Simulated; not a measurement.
This script for the program through its Python package starts 3 runs on CH₆Al₂O₂, SMILES [CH3][Al]([OH])[O][AlH2]. What input does the engine get in each?

`ip_ch6al2o2.py`:
```python
# -*- coding: utf-8 -*-
import dft as az


def energy(molecule, charge=0, unpaired=0):
    calc = molecule.calculation().basis(gaussian="def2-SVPD").functional("hf")
    if charge:
        calc = calc.charge(charge)
    if unpaired:
        calc = calc.spin("collinear", total=unpaired)
    report = calc.run(threads=1, backend="cpu").report
    if report["published_state_doubts"]:
        print("  doubts:", report["published_state_doubts"])
    return report["free_energy_ev"]


def main():
    mol = (
        az.Crystal.molecule()
        .atom("C", [-1.5436, 0.5224, 0.9508])
        .atom("Al", [0.3453, 0.16, 0.7649])
        .atom("O", [1.5559, 1.4944, 0.9934])
        .atom("O", [0.9697, -1.522, 0.3282])
        .atom("Al", [0.9357, -1.5424, -1.5194])
        .atom("H", [-1.8734, 1.3615, 0.199])
        .atom("H", [-1.7765, 0.9373, 1.968])
        .atom("H", [-2.14, -0.3374, 0.7404])
        .atom("H", [1.7124, 1.9009, 0.1475])
        .atom("H", [-0.3729, -1.9326, -2.3014])
        .atom("H", [2.2528, -1.0991, -2.2507])
    )

    parent = energy(mol, 0, 0)
    cation = energy(mol, 1, 1)
    print(f"E(N)   = {parent:.5f} eV")
    print(f"E(N-1) = {cation:.5f} eV  (1 unpaired)")
    print(f"vertical ionisation energy {cation - parent:.3f} eV")
    anion = energy(mol, -1, 1)
    print(f"E(N+1) = {anion:.5f} eV  (1 unpaired)")
    print(f"vertical electron affinity {parent - anion:.3f} eV" + ("" if anion < parent else " (unbound in this basis)"))
    print(f"fundamental gap IP - EA = {cation + anion - 2 * parent:.3f} eV")


if __name__ == "__main__":
    main()
```

Run 1:
```yaml
crystal:
  periodic: [false, false, false]
  atoms:
    - { symbol: C, position_ang: [-1.5436, 0.5224, 0.9508] }
    - { symbol: Al, position_ang: [0.3453, 0.16, 0.7649] }
    - { symbol: O, position_ang: [1.5559, 1.4944, 0.9934] }
    - { symbol: O, position_ang: [0.9697, -1.522, 0.3282] }
    - { symbol: Al, position_ang: [0.9357, -1.5424, -1.5194] }
    - { symbol: H, position_ang: [-1.8734, 1.3615, 0.199] }
    - { symbol: H, position_ang: [-1.7765, 0.9373, 1.968] }
    - { symbol: H, position_ang: [-2.14, -0.3374, 0.7404] }
    - { symbol: H, position_ang: [1.7124, 1.9009, 0.1475] }
    - { symbol: H, position_ang: [-0.3729, -1.9326, -2.3014] }
    - { symbol: H, position_ang: [2.2528, -1.0991, -2.2507] }
basis:
  gaussian:
    orbitals: def2-SVPD
hamiltonian:
  xc: hf
```

Run 2, against run 1:
```diff
+magnetization:
+  spin_polarized: true
+  initial_magnetization: 1.0
+total_charge: 1.0
```

Run 3, against run 1:
```diff
+magnetization:
+  spin_polarized: true
+  initial_magnetization: 1.0
+total_charge: -1.0
```

```console
$ python ip_ch6al2o2.py
E(N)   = -18360.93900 eV
E(N-1) = -18352.00516 eV  (1 unpaired)
vertical ionisation energy 8.934 eV
E(N+1) = -18361.04140 eV  (1 unpaired)
vertical electron affinity 0.102 eV
fundamental gap IP - EA = 8.831 eV
```

At this unrelaxed geometry removing an electron costs 8.93 eV and adding one releases 0.10 eV.

Notes:
- Total energies depend on the basis set; only differences at equal settings carry meaning.
- The geometry is a force-field or estimated start, not a minimum of this method, and the basis set is short of its limit. All parts are taken at fixed geometry, without zero-point energy. At an unrelaxed start these energies can be a whole eV from those at the minimum, and a small affinity can change sign.
- Hartree-Fock leaves correlation out, so bond, atomisation and ionisation energies come out well too low.
- Timing: 62 s on 1 thread of Arm Neoverse V1, with other jobs on the host, peak memory 0.74 GiB.
